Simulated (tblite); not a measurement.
# C9H12O9S3: the cost of one run

Programs: tblite 0.8.0 and PySCF 2.14.0, with routines of our own; each step states its level. All values are computed. Atoms count from 0.

### 1 The starting structure

33 atoms, charge 0, multiplicity 1; geometry from: force field, distance geometry or constructed start.

### 2 Optimising the geometry with GFN2-xTB

Job settings and geometry (Å):

```
{"job": {"kind": "relax", "xc": "GFN2-xTB", "basis": "xTB"}, "charge": 0, "multiplicity": 1}
C      3.263000     0.522600     3.211200
S      1.759400    -0.028300     2.429200
O      1.577100    -1.426300     2.786700
O      0.742000     0.974700     2.672400
O      2.300300     0.083800     0.901600
C      1.644800    -0.600000    -0.095400
C      2.367800    -1.595700    -0.755600
C      1.788600    -2.289500    -1.811000
C      0.490300    -1.984000    -2.220700
C     -0.234200    -0.984700    -1.558800
O     -1.477800    -0.688700    -2.053200
S     -2.790100    -0.963500    -1.117100
C     -3.978500    -0.954300    -2.430500
O     -2.730700    -2.305000    -0.578500
O     -3.052000     0.199800    -0.282700
C      0.354700    -0.271200    -0.506000
O     -0.333100     0.730600     0.110200
S     -0.184700     2.240100    -0.480300
C     -1.257500     3.051300     0.686600
O      1.172600     2.717200    -0.253200
O     -0.799800     2.317800    -1.790500
H      3.477700     1.539300     2.871800
H      3.105300     0.524300     4.300100
H      4.064100    -0.162900     2.948500
H      3.382600    -1.834100    -0.442900
H      2.338400    -3.072500    -2.322200
H      0.042000    -2.517800    -3.053400
H     -4.963600    -1.129100    -2.002900
H     -3.727800    -1.752800    -3.140200
H     -3.949300     0.018800    -2.925700
H     -2.255800     2.629600     0.598800
H     -0.863600     2.916100     1.691600
H     -1.282300     4.113300     0.434800
```

The run is started by

```sh
$ OMP_NUM_THREADS=2 python large_run.py task.json out
```

The driver reads the jobs from task.json and runs them one after another.

**Question.** How long does this first job take on 2 threads of Arm Neoverse V2, shared host, and how much memory does it need?

About 2.2 s, with a peak of 0.18 GiB.
